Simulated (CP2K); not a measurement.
**CH2BClO (SMILES O=CBCl): GFN0-xTB**

What is the energy difference between two shapes of CH2BClO at GFN0-xTB? 

The calculation is run with CP2K 2026.2.

4 further runs of the same task are left out: 1 that didn't finish, 3 set aside as unsound or not needed.

### Step 1. The molecule

CH2BClO has 6 atoms, charge 0, and is taken as a singlet. As SMILES, `O=CBCl`. The coordinates come from a GFN2-xTB relaxation. This is one conformer, not always the lowest.

Bond lengths: O1–C2 1.204 Å, C2–B3 1.587 Å, B3–Cl4 1.677 Å, C2–H5 1.123 Å, B3–H6 1.173 Å. Angles: O1–C2–B3 130.8°, C2–B3–Cl4 119.5°, O1–C2–H5 118.1°, B3–C2–H5 111.0°, C2–B3–H6 119.9°, Cl4–B3–H6 120.4°.

### Step 2. A single-point energy at GFN0-xTB

mol.inp

```
&GLOBAL
  PROJECT_NAME mol
  RUN_TYPE ENERGY
  PRINT_LEVEL MEDIUM
&END GLOBAL

&FORCE_EVAL
  METHOD QUICKSTEP
  &DFT
    &QS
      METHOD XTB
      EPS_DEFAULT 1.0E-10
      &XTB
        GFN_TYPE 0
        CHECK_ATOMIC_CHARGES F
      &END XTB
    &END QS
    &POISSON
      PERIODIC NONE
      POISSON_SOLVER ANALYTIC
    &END POISSON
    &SCF
      SCF_GUESS ATOMIC
      EPS_SCF 1.0E-07
      MAX_SCF 150
      ADDED_MOS 4
      &DIAGONALIZATION
        ALGORITHM STANDARD
      &END DIAGONALIZATION
      &MIXING
        METHOD DIRECT_P_MIXING
        ALPHA 0.4
      &END MIXING
      &SMEAR ON
        METHOD FERMI_DIRAC
        ELECTRONIC_TEMPERATURE [K] 300
      &END SMEAR
    &END SCF
    &PRINT
      &MOMENTS
        PERIODIC F
        REFERENCE COM
        MAX_MOMENT 1
      &END MOMENTS
      &MO ON
        ENERGIES T
        OCCUPATION_NUMBERS T
        NDIGITS 6
        &EACH
          QS_SCF 0
        &END EACH
        ADD_LAST NUMERIC
      &END MO
      &HIRSHFELD OFF
      &END HIRSHFELD
    &END PRINT
  &END DFT
  &SUBSYS
    &CELL
      ABC 17.6 19.6 18.3
      PERIODIC NONE
    &END CELL
    &COORD
      SCALED T
      O    0.54630455   0.59274617   0.48847978
      C    0.50128409   0.54783342   0.47656339
      B    0.49526648   0.47281454   0.50869781
      Cl   0.53161989   0.40725383   0.46128197
      H    0.45369545   0.55841607   0.43727377
      H    0.46115625   0.46300128   0.56272623
    &END COORD
  &END SUBSYS
&END FORCE_EVAL
```

Started as:

```bash
OMP_NUM_THREADS=1 cp2k.psmp mol.inp > mol.out
```

The program printed:

```text
CP2K| version string:                                       CP2K version 2026.2
[...]
 GLOBAL| Method name                                                        CP2K
[...]
 GLOBAL| Run type                                                         ENERGY
[...]
                             - Atoms:                                          6
[...]
                             - Spherical basis functions:                     25
[...]
 Number of electrons:                                                         22
[...]
  Fermi energy:                                                -0.31302787620769
[...]
 TB_DIPOLE| Moment [Debye]         -1.36239659      -0.77283912       0.78627482
 TB_DIPOLE| Derivative [a.u.]       0.00000000       0.00000000       0.00000000
[...]
 ENERGY| Total FORCE_EVAL ( QS ) energy [hartree]            -12.103889926206834
[...]
```

It took 0.26 s on 1 thread of Arm Neoverse V1, shared host.

### Step 3. The distorted shape

mol.inp

```
&GLOBAL
   PROJECT mol
   RUN_TYPE ENERGY
   PRINT_LEVEL MEDIUM
&END GLOBAL

&FORCE_EVAL
   METHOD QS
   &DFT
      CHARGE 0
      MULTIPLICITY 1
      &QS
         METHOD XTB
         EPS_DEFAULT 1.0E-10
         &XTB
            GFN_TYPE 0
            CHECK_ATOMIC_CHARGES F
         &END XTB
      &END QS
      &POISSON
         PERIODIC NONE
         POISSON_SOLVER ANALYTIC
      &END POISSON
      &SCF
         SCF_GUESS ATOMIC
         EPS_SCF 1.0E-07
         MAX_SCF 150
         ADDED_MOS 4
         &DIAGONALIZATION
            ALGORITHM STANDARD
         &END DIAGONALIZATION
         &MIXING
            METHOD DIRECT_P_MIXING
            ALPHA 0.4
         &END MIXING
         &SMEAR ON
            METHOD FERMI_DIRAC
            ELECTRONIC_TEMPERATURE [K] 300
         &END SMEAR
      &END SCF
      &PRINT
         &MOMENTS
            PERIODIC F
            REFERENCE COM
            MAX_MOMENT 1
         &END MOMENTS
         &MO ON
            ENERGIES T
            OCCUPATION_NUMBERS T
            NDIGITS 6
            &EACH
               QS_SCF 0
            &END EACH
            ADD_LAST NUMERIC
         &END MO
         &HIRSHFELD OFF
         &END HIRSHFELD
      &END PRINT
   &END DFT
   &SUBSYS
      &CELL
         ABC [angstrom] 17.6 19.6 18.3
         PERIODIC NONE
      &END CELL
      &COORD
         SCALED T
         O    0.54662389   0.59284186   0.48783112
         C    0.50152253   0.54753253   0.47608702
         B    0.49443281   0.47451344   0.50790653
         Cl   0.53176435   0.40715814   0.46105937
         H    0.45337611   0.55996548   0.43784850
         H    0.46324054   0.46467370   0.56215150
      &END COORD
   &END SUBSYS
&END FORCE_EVAL
```

Started as:

```bash
OMP_NUM_THREADS=1 cp2k.psmp -i mol.inp -o mol.out
```

The program printed:

```text
CP2K| version string:                                       CP2K version 2026.2
[...]
 GLOBAL| Method name                                                        CP2K
[...]
 GLOBAL| Run type                                                         ENERGY
[...]
                             - Atoms:                                          6
[...]
                             - Spherical basis functions:                     25
[...]
 Number of electrons:                                                         22
[...]
  Fermi energy:                                                -0.31539507194429
[...]
 TB_DIPOLE| Moment [Debye]         -1.63090226      -0.57811790       0.87528003
 TB_DIPOLE| Derivative [a.u.]       0.00000000       0.00000000       0.00000000
[...]
 ENERGY| Total FORCE_EVAL ( QS ) energy [hartree]            -12.104258544361866
[...]
```

It took 0.26 s on 1 thread of Arm Neoverse V1, shared host.

### Step 4. What came out

Level: GFN0-xTB.

| quantity | value |
| --- | --- |
| first shape: total energy | -12.10389 Eh |
| first shape: dipole moment (from atomic charges alone) | 1.75 D |
| first shape: HOMO energy | -10.43 eV |
| first shape: LUMO energy | -7.62 eV |
| first shape: HOMO–LUMO gap | 2.81 eV |
| first shape: dispersion energy | -3.14 kJ/mol |
| distorted shape: total energy | -12.10426 Eh |
| distorted shape: dipole moment (from atomic charges alone) | 1.94 D |
| distorted shape: HOMO energy | -10.50 eV |
| distorted shape: LUMO energy | -7.69 eV |
| distorted shape: HOMO–LUMO gap | 2.81 eV |
| distorted shape: dispersion energy | -3.14 kJ/mol |
| energy change with the atoms displaced | -0.010 eV |

**Reading.** With the atoms displaced the energy falls by 0.01 eV (1.0 kJ/mol). The first shape isn't relaxed at this level, so the change isn't measured from a minimum. The dipole (first shape) comes from point charges on the atoms alone, without atomic dipoles, so it is partial. The dipole (distorted shape) comes from point charges on the atoms alone, without atomic dipoles, so it is partial.
